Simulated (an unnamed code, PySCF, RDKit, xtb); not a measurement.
**Solving AlSiNH5Cl, step by step**

Given the formula AlSiNH5Cl and nothing else, which arrangement of the atoms is the most stable in the gas at 298.15 K, and what are its properties?

The funnel: GFN2-xTB relaxations, single points with a density functional, relaxations at PBE0-D3(BJ)/def2-SVP, harmonic vibrations, and a last energy at a higher level. All values are calculated.

7 further runs of the same task are left out: 7 set aside as unsound or not needed.

## (1) Possible bonding patterns

All bonding patterns within simple valence rules are listed by program: one Lewis structure each, at most two rings and one unusual centre or charged pair. O–O, O–halogen and N–halogen bonds and N–N–N chains are not drawn. That gives 27 candidates.

c023 N[SiH+][AlH2-][Cl]; c041 [NH3+][Al@H-]([SiH])[Cl] (triplet); c061 [AlH3-][NH2+][Si]Cl; c231 [SiH][NH2+][AlH2-][Cl]; c240 [SiH2]=[NH+][AlH2-][Cl]; c282 N[Si+]([AlH3-])Cl; c364 N[Si@H]([AlH2])Cl; c373 [NH2][AlH][SiH2]Cl; c375 [NH3+][Al@H-]([SiH])[Cl]; c380 [AlH3-]/[NH+]=[SiH]\Cl; c398 [AlH2][NH2+][SiH-]Cl; c399 [AlH2][NH][SiH2]Cl; c460 [SiH][NH2+][AlH2-][Cl] (triplet); c530 N[SiH2][AlH][Cl]; c537 [NH2][AlH2-][SiH+]Cl; c637 [NH3+][Si-]([AlH2])Cl; c691 [NH3+][SiH-][AlH][Cl]; c694 [NH3+][AlH2-][Si]Cl; c757 Cl[Si@@H]1[NH2+][AlH2-]1; c763 [NH3+][AlH2-][Si]Cl (triplet); c769 [NH2][Al]([SiH3])[Cl]; c775 [AlH3-][NH2+][Si]Cl (triplet); c800 [SiH2-][NH2+][AlH][Cl]; c810 [SiH3][NH][AlH][Cl]; c888 [AlH3-]/[NH+]=[SiH]/Cl; c964 [Cl][Al@@H-]1[NH2+][SiH2]1; c992 [NH2][Al@H-]([SiH2+])[Cl].

Candidates are built by distance geometry, with a force field where one applies, in up to four conformers (letters a to d). 10 starts with atoms placed at random are added, to find patterns that the rules miss.

## (2) Search with GFN2-xTB

All 64 starts are relaxed the same way. One of them, c775a (enumerated, embedded by distance geometry and UFF), in full:

Contents of start.xyz:

```xyz
9
c775a
Al     0.337953    -1.221800    -1.387260
Cl     4.502674    -2.001487     1.042523
N      1.763357    -0.935418    -0.194455
Si     2.946754    -2.280455    -0.331133
H      0.897492    -1.351776    -2.879451
H     -0.425924    -2.600608    -1.034393
H     -0.710519    -0.016997    -1.283808
H      2.267820    -0.004006    -0.399636
H      1.403899    -0.875039     0.775582
```

The run is started by

```bash
$ xtb start.xyz --gfn 2 --opt --uhf 2
```

Output (excerpt; [...] marks lines left out):

```text
* xtb version 6.7.1
[...]
          :  # basis functions                  39          :
[...]
          :  # electrons                        24          :
[...]
          :  Hamiltonian                  GFN2-xTB          :
[...]
          :  net charge                          0          :
          :  unpaired electrons                  2          :
[...]
   *** convergence criteria satisfied after 26 iterations ***
[...]
   *** GEOMETRY OPTIMIZATION CONVERGED AFTER 23 ITERATIONS ***
[...]
   *** convergence criteria satisfied after 3 iterations ***
[...]
         ::                     SUMMARY                     ::
         :::::::::::::::::::::::::::::::::::::::::::::::::::::
         :: total energy             -12.790366083129 Eh    ::
         :: gradient norm              0.000791151822 Eh/a0 ::
         :: HOMO-LUMO gap              2.316305512277 eV    ::
         ::.................................................::
         :: SCC energy               -12.854981086755 Eh    ::
         :: -> isotropic ES            0.044464300019 Eh    ::
         :: -> anisotropic ES          0.003815610595 Eh    ::
         :: -> anisotropic XC         -0.004574963393 Eh    ::
         :: -> dispersion             -0.006741542389 Eh    ::
         :: repulsion energy           0.064615003626 Eh    ::
         :: add. restraining           0.000000000000 Eh    ::
         :: total charge              -0.000000000000 e     ::
         :::::::::::::::::::::::::::::::::::::::::::::::::::::
[...]
        13        1.0000           -0.2906159              -7.9081 (HOMO)
        14                         -0.2054932              -5.5918 (LUMO)
[...]
          | TOTAL ENERGY              -12.790366083129 Eh   |
          | GRADIENT NORM               0.000791151822 Eh/α |
          | HOMO-LUMO GAP               2.316305512277 eV   |
           -------------------------------------------------
[...]
```

## (3) Distinct minima at GFN2-xTB

64 of the 64 relaxations converged; 17 ended on a minimum already found. 47 distinct structures remain, the lowest 22 here:

```csv
label,start,SMILES after,spin,energy (kcal/mol),note
c810b,drawn,[SiH3][NH][AlH][Cl],singlet,0.0,
c810a,drawn,[SiH3][NH][AlH][Cl],singlet,0.0,
c399a,drawn,[NH]1[AlH2][Cl][SiH2]1 ‡,singlet,1.2,bonds changed
c240a,drawn and random,[SiH2]=[NH+][AlH2-][Cl],singlet,11.9,
c399b,drawn,[AlH2][NH][SiH2]Cl,singlet,17.5,
c399c,drawn,[AlH2][NH][SiH2]Cl,singlet,17.5,
c023a,drawn,[NH2][SiH][AlH2][Cl] ‡,singlet,19.9,
c398b,drawn,[NH2][SiH][AlH2][Cl] ‡,singlet,20.0,bonds changed
c322,random,[NH2][SiH][AlH2][Cl] ‡,singlet,20.0,
c023c,drawn,[NH2][SiH][AlH2][Cl] ‡,singlet,20.0,
c800c,drawn,[Cl][Al@@H-]1[NH2+][SiH2]1,singlet,23.6,bonds changed
c231b,drawn,[Cl][AlH2]1[NH2][SiH]1 ‡,singlet,24.7,bonds changed
c231a,drawn,[Cl][AlH2]1[NH2][SiH]1 ‡,singlet,25.0,bonds changed
c769a,drawn,[NH2][Al]([SiH3])[Cl],singlet,25.0,
c373a,drawn,[NH2][AlH]([SiH2])[Cl] ‡,singlet,30.0,bonds changed
c992a,drawn,[NH2][AlH]([SiH2])[Cl] ‡,singlet,30.2,
c530c,drawn,N[SiH2][AlH][Cl],singlet,32.2,
c530a,drawn,N[SiH2][AlH][Cl],singlet,32.9,
c380a,drawn,[AlH3-]/[NH+]=[SiH]\Cl,singlet,35.1,
c061b,drawn,[Cl][Si]1[NH2][AlH3]1 ‡,singlet,35.8,bonds changed
c888a,drawn,[AlH3-]/[NH+]=[SiH]/Cl,singlet,36.2,
c282a,drawn,[NH2][Si]([AlH3])[Cl] ‡,singlet,37.7,
```

‡ marks the bonded skeleton alone, with all bonds drawn single: no Lewis structure was assigned that passes a check against the bond lengths.

GFN2-xTB has no spin polarisation, so it can't rank spin states and is rough for open shells.

## (4) Screening with a density functional

A choice of the minima (the low ones first, few conformers of a pattern, up to a cap) and the lowest that fell apart get a single point at r2SCAN-D4/def2-SVP on the tight-binding geometry, and one at HF/STO-3G for comparison. The lowest singlets are also tried as triplets at the same geometry (label ending in t). Within 25 kcal/mol but not screened, among others: c322, c023c. The first, c810b:

Contents of input.yaml:

```yaml
crystal:
  periodic: [false, false, false]
  atoms:
    - {symbol: Al, position_ang: [3.864748, -0.364794, -1.336794]}
    - {symbol: Cl, position_ang: [5.575027, -1.099911, -2.127618]}
    - {symbol: N, position_ang: [2.483025, -1.368946, -0.784351]}
    - {symbol: Si, position_ang: [0.936827, -0.938812, -0.093530]}
    - {symbol: H, position_ang: [0.849137, -1.515533, 1.254910]}
    - {symbol: H, position_ang: [0.883396, 0.521320, -0.065314]}
    - {symbol: H, position_ang: [-0.121597, -1.508345, -0.938580]}
    - {symbol: H, position_ang: [2.586319, -2.376926, -0.866033]}
    - {symbol: H, position_ang: [3.724041, 1.145537, -1.190628]}
basis:
  gaussian:
    orbitals: def2-SVP
hamiltonian:
  xc: r2scan
  dispersion: d4
scf:
  lower_state_search: "off"
output: {orbitals: {seedname: orbitals}}
```

The run is started by

```bash
$ dft run input.yaml --threads 1 --pin off --max-ram 2610MiB --events-out events.jsonl --progress --plain --runs-dir runs
```

Output (excerpt; [...] marks lines left out):

```text
Warning: RAYON_NUM_THREADS=1 ignored (pool sized by the plan → 1); use --threads N
Functional definition: r2SCAN
  name "r2SCAN"
[...]
1046 factors; their error is unknown
[...]
mean field -28559.05740211 eV, -1049.5260015033 hartree, gradient 3.1e-6 eV, S^2 0.000000; 0 other end points of the search recorded, 0 dependent functions left out
reference -28559.05741366 eV, -1049.5260019277 hartree; 28, 28 occupied and 65, 65 virtual orbitals, 1046 factors
Total energy: -28559.10578006 eV, -1049.5277793602 hartree
Checks for a lower state left out: stability, starts, cluster_reference, orbital_swaps, neighbouring_geometries, increment
```

Run time: 3 s. Hardware: 1 thread of Arm Neoverse V2, shared host.

Relative energies in kcal/mol, each column from its lowest structure that stays in one piece:

```csv
label,SMILES,spin,GFN2-xTB,HF/STO-3G,r2SCAN-D4/def2-SVP
c810b,[SiH3][NH][AlH][Cl],singlet,0.0,0.0,0.0
c810a,[SiH3][NH][AlH][Cl],singlet,0.0,1.5,0.8
c399c,[AlH2][NH][SiH2]Cl,singlet,17.5,27.3,17.0
c399b,[AlH2][NH][SiH2]Cl,singlet,17.5,28.3,18.3
c800c,[Cl][Al@@H-]1[NH2+][SiH2]1,singlet,23.6,24.5,18.9
c399a,[NH]1[AlH2][Cl][SiH2]1 ‡,singlet,1.2,33.3,21.6
c240a,[SiH2]=[NH+][AlH2-][Cl],singlet,11.9,58.4,41.6
c023a,[NH2][SiH][AlH2][Cl] ‡,singlet,19.9,54.3,44.1
c398b,[NH2][SiH][AlH2][Cl] ‡,singlet,20.0,55.7,44.9
c231b,[Cl][AlH2]1[NH2][SiH]1 ‡,singlet,24.7,55.2,49.1
c340,[ClH].[NH]1[AlH3][Si]1 ‡,singlet,66.8,143.6,86.2
c399ct,[AlH2][NH][SiH2]Cl,triplet,–,–,124.2
c810bt,[SiH3][NH][AlH][Cl],triplet,–,–,126.6
```

‡ marks the bonded skeleton alone, with all bonds drawn single: no Lewis structure was assigned that passes a check against the bond lengths.

Measured from c810b, GFN2-xTB misplaces c240a by 30 kcal/mol against r2SCAN-D4/def2-SVP, so minima dropped on its energies alone could hide the lowest isomer.

## (5) Patterns that tight binding lost

Some ordinary bonding patterns rearranged or fell apart under GFN2-xTB. Their starts are relaxed at r2SCAN-D4/def2-SVP instead (label ending in r). The first, c364ar:

Contents of input.yaml:

```yaml
crystal:
  periodic: [false, false, false]
  atoms:
    - {symbol: Al, position_ang: [1.429489, -0.789909, 0.642563]}
    - {symbol: Cl, position_ang: [-1.403625, 1.375181, 0.304319]}
    - {symbol: N, position_ang: [-1.756093, -1.638352, 1.078709]}
    - {symbol: Si, position_ang: [-0.788051, -0.594429, 0.025820]}
    - {symbol: H, position_ang: [-2.747843, -1.568488, 0.761630]}
    - {symbol: H, position_ang: [-1.455974, -2.618011, 0.892864]}
    - {symbol: H, position_ang: [-0.927497, -1.008311, -1.371711]}
    - {symbol: H, position_ang: [1.850840, -1.996812, 1.634665]}
    - {symbol: H, position_ang: [2.302416, 0.563250, 0.864354]}
basis:
  gaussian:
    orbitals: def2-SVP
hamiltonian:
  xc: r2scan
  dispersion: d4
scf:
  lower_state_search: off
relax:
  f_tol: 0.01
output: {orbitals: {seedname: orbitals}}
```

The run is started by

```bash
$ dft run input.yaml --threads 1 --pin off --max-ram 2610MiB --events-out events.jsonl --progress --plain --runs-dir runs
```

Output (excerpt; [...] marks lines left out):

```text
Warning: RAYON_NUM_THREADS=1 ignored (pool sized by the plan → 1); use --threads N
[...]
Functional definition: r2SCAN
  name "r2SCAN"
[...]
1046 factors; their error is unknown
[...]
mean field -28556.71005870 eV, -1049.4397382239 hartree, gradient 8.3e-6 eV, S^2 0.000000; 0 other end points of the search recorded, 0 dependent functions left out
[...]
reference -28556.71007035 eV, -1049.4397386522 hartree; 28, 28 occupied and 65, 65 virtual orbitals, 1046 factors
[...]
Atom 5 at    -1.747929    -2.589373     1.317232 Å, force    -0.002534    -0.001498    -0.001226 eV/Å
Atom 6 at    -1.324423    -0.428733    -1.393094 Å, force    -0.001492    -0.000169    -0.000945 eV/Å
Atom 7 at     1.595643    -1.130819     2.317416 Å, force     0.000498     0.000106     0.000495 eV/Å
Atom 8 at     2.537822     0.187503     0.021958 Å, force     0.000917    -0.000106    -0.000182 eV/Å
Dipole moment:    -0.567520    -0.493262    -0.105813 e Å
Checks for a lower state left out: stability, starts, cluster_reference, orbital_swaps, neighbouring_geometries, increment
```

Wall time 1.9 min (1 thread of Arm Neoverse V2, shared host).

Energies at r2SCAN-D4/def2-SVP after that relaxation, from the lowest structure of the screen (which was not relaxed at this level):

```csv
label,SMILES,spin,energy (kcal/mol)
c364ar,[NH2][SiH]1[AlH2][Cl]1 ‡,singlet,31.6
```

‡ marks the bonded skeleton alone, with all bonds drawn single: no Lewis structure was assigned that passes a check against the bond lengths.

## (6) Relaxing the best candidates

5 candidates are relaxed at PBE0-D3(BJ)/def2-SVP (chosen among the lowest in one piece). The first, c810b:

Contents of input.yaml:

```yaml
basis:
  gaussian:
    orbitals: def2-SVP
crystal:
  periodic: [false, false, false]
  atoms:
    - {symbol: Al, position_ang: [3.864748, -0.364794, -1.336794]}
    - {symbol: Cl, position_ang: [5.575027, -1.099911, -2.127618]}
    - {symbol: N, position_ang: [2.483025, -1.368946, -0.784351]}
    - {symbol: Si, position_ang: [0.936827, -0.938812, -0.093530]}
    - {symbol: H, position_ang: [0.849137, -1.515533, 1.254910]}
    - {symbol: H, position_ang: [0.883396, 0.521320, -0.065314]}
    - {symbol: H, position_ang: [-0.121597, -1.508345, -0.938580]}
    - {symbol: H, position_ang: [2.586319, -2.376926, -0.866033]}
    - {symbol: H, position_ang: [3.724041, 1.145537, -1.190628]}
hamiltonian:
  xc: {name: PBE0}
  dispersion: d3bj
scf:
  lower_state_search: "off"
relax:
  f_tol: 0.003
```

The run is started by

```bash
$ dft run input.yaml --threads 1 --pin off --max-ram 2610MiB --events-out events.jsonl --progress --plain --runs-dir runs
```

Output:

```text
Warning: RAYON_NUM_THREADS=1 ignored (pool sized by the plan → 1); use --threads N
The last accepted step is kept in runs//last_step.txt (removed where the run ends without a failure and the disk answers)
Functional definition: PBE0
  name "PBE0"
  parameter a = 0.25
  parameter kappa = 0.804
  parameter beta = 0.06672455060314922
  exchange = (1 - a)*pbe_x(kappa = kappa, mu = beta*pi^2/3) + a*exact_x
  correlation = pbe_c(beta = beta)
these checks for a lower state are left out or cut short: stability, starts, cluster_reference, orbital_swaps, neighbouring_geometries, increment
943 factors; integrals over basis functions are off by at most 6.6e-4 eV
mean field evaluation 1: about -28543.7613 eV, gradient 5.4e1 eV
mean field evaluation 2: about -28528.5430 eV, gradient 9.0e1 eV
mean field evaluation 4: about -28549.6525 eV, gradient 2.9e0 eV
mean field evaluation 8: about -28549.6828 eV, gradient 1.3e-1 eV
mean field evaluation 16: about -28549.6828 eV, gradient 6.9e-6 eV
mean field -28549.68283616 eV, -1049.1814925586 hartree, gradient 6.9e-6 eV, S^2 0.000000; 0 other end points of the search recorded, 0 dependent functions left out
the calculation of the forces begins
reference -28549.68286644 eV, -1049.1814936715 hartree; 28, 28 occupied and 65, 65 virtual orbitals, 943 factors
relax step   1: F+E_penalty+E_count = -28549.86173532 eV  Δ(F+E_penalty+E_count) = +0.000e0 eV  max|allowed force component| = 1.719e0 eV/Å  Δτ_max = 0.0000 Å  (14 SCF iters, accepted)
these checks for a lower state are left out or cut short: stability, starts, cluster_reference, orbital_swaps, neighbouring_geometries, increment
943 factors; integrals over basis functions are off by at most 7.3e-4 eV
mean field -28549.84211595 eV, -1049.1873459832 hartree, gradient 1.5e-6 eV, S^2 0.000000; 0 other end points of the search recorded, 0 dependent functions left out
the calculation of the forces begins
reference -28549.84214636 eV, -1049.1873471008 hartree; 28, 28 occupied and 65, 65 virtual orbitals, 943 factors
relax step   2: F+E_penalty+E_count = -28550.01992565 eV  Δ(F+E_penalty+E_count) = -1.582e-1 eV  max|allowed force component| = 1.938e-1 eV/Å  Δτ_max = 0.0939 Å  (18 SCF iters, accepted)
these checks for a lower state are left out or cut short: stability, starts, cluster_reference, orbital_swaps, neighbouring_geometries, increment
943 factors; integrals over basis functions are off by at most 7.6e-4 eV
mean field -28549.84986471 eV, -1049.1876307448 hartree, gradient 1.2e-6 eV, S^2 0.000000; 0 other end points of the search recorded, 0 dependent functions left out
the calculation of the forces begins
reference -28549.84989512 eV, -1049.1876318625 hartree; 28, 28 occupied and 65, 65 virtual orbitals, 943 factors
relax step   3: F+E_penalty+E_count = -28550.02847341 eV  Δ(F+E_penalty+E_count) = -8.548e-3 eV  max|allowed force component| = 7.628e-2 eV/Å  Δτ_max = 0.0451 Å  (19 SCF iters, accepted)
[... 6 lines left out ...]
relax step   4: F+E_penalty+E_count = -28550.02951158 eV  Δ(F+E_penalty+E_count) = -1.038e-3 eV  max|allowed force component| = 8.433e-2 eV/Å  Δτ_max = 0.0094 Å  (13 SCF iters, accepted)
[... 5 lines left out ...]
relax step   5: F+E_penalty+E_count = -28550.02961355 eV  Δ(F+E_penalty+E_count) = -1.020e-4 eV  max|allowed force component| = 1.066e-1 eV/Å  Δτ_max = 0.0181 Å  (19 SCF iters, accepted)
[... 5 lines left out ...]
relax step   6: F+E_penalty+E_count = -28550.03003317 eV  Δ(F+E_penalty+E_count) = -4.196e-4 eV  max|allowed force component| = 1.222e-2 eV/Å  Δτ_max = 0.0046 Å  (13 SCF iters, accepted)
[... 5 lines left out ...]
relax step   7: F+E_penalty+E_count = -28550.03010589 eV  Δ(F+E_penalty+E_count) = -7.271e-5 eV  max|allowed force component| = 3.631e-3 eV/Å  Δτ_max = 0.0108 Å  (13 SCF iters, accepted)
[... 5 lines left out ...]
relax step   8: F+E_penalty+E_count = -28550.03012916 eV  Δ(F+E_penalty+E_count) = -2.327e-5 eV  max|allowed force component| = 4.536e-3 eV/Å  Δτ_max = 0.0130 Å  (13 SCF iters, accepted)
these checks for a lower state are left out or cut short: stability, starts, cluster_reference, orbital_swaps, neighbouring_geometries, increment
943 factors; integrals over basis functions are off by at most 7.6e-4 eV
mean field evaluation 64: about -28549.8512 eV, gradient 7.7e-2 eV
mean field -28549.85121329 eV, -1049.1876803040 hartree, gradient 2.7e-6 eV, S^2 0.000000; 0 other end points of the search recorded, 0 dependent functions left out
the calculation of the forces begins
reference -28549.85124370 eV, -1049.1876814218 hartree; 28, 28 occupied and 65, 65 virtual orbitals, 943 factors
relax step   9: F+E_penalty+E_count = -28550.03012941 eV  Δ(F+E_penalty+E_count) = -2.450e-7 eV  max|allowed force component| = 2.230e-3 eV/Å  Δτ_max = 0.0028 Å  (12 SCF iters, accepted)
Total energy: -28550.03015982 eV, -1049.1942564680 hartree
Atom 0 at     3.823526    -0.304035    -1.325790 Å, force    -0.000704     0.000182    -0.000815 eV/Å
Atom 1 at     5.554201    -1.215097    -2.105842 Å, force    -0.000413     0.001132     0.000542 eV/Å
Atom 2 at     2.517507    -1.386576    -0.790142 Å, force     0.000064    -0.001784     0.000622 eV/Å
Atom 3 at     0.967691    -0.975987    -0.104083 Å, force    -0.001138    -0.001744     0.000583 eV/Å
Atom 4 at     0.791015    -1.539088     1.271443 Å, force     0.002105     0.001589     0.001066 eV/Å
Atom 5 at     0.901954     0.514366    -0.031474 Å, force    -0.000870    -0.000726     0.000248 eV/Å
Atom 6 at    -0.170261    -1.473880    -0.939256 Å, force     0.000608     0.001778    -0.002230 eV/Å
Atom 7 at     2.686423    -2.386323    -0.893036 Å, force    -0.000570    -0.000146     0.000027 eV/Å
Atom 8 at     3.708867     1.260209    -1.229759 Å, force     0.000919    -0.000280    -0.000043 eV/Å
Dipole moment:    -0.192830    -0.091549     0.081442 e Å
Checks for a lower state left out: stability, starts, cluster_reference, orbital_swaps, neighbouring_geometries, increment
```

Run time: 24 s. Hardware: 1 thread of Arm Neoverse V2, shared host.

Energy change by step (eV): 0.0000, -0.1582, -0.1667, -0.1678, -0.1679, -0.1683, -0.1684, -0.1684, -0.1684.

After the run. Bond lengths: Al1–Cl2 2.106 Å, Al1–N3 1.779 Å, N3–Si4 1.744 Å, Si4–H5 1.497 Å, Si4–H6 1.494 Å, Si4–H7 1.497 Å, N3–H8 1.019 Å, Al1–H9 1.571 Å. Some angles: Cl2–Al1–N3 116.9°, Al1–N3–Si4 128.9°, Cl2–Al1–H9 120.9°, N3–Al1–H9 122.3°, Al1–N3–H8 116.4°, Si4–N3–H8 114.7°, N3–Si4–H5 112.2°, N3–Si4–H6 107.0°, N3–Si4–H7 112.2°, H5–Si4–H6 109.0°.

(Continued in part 2 of 3.)
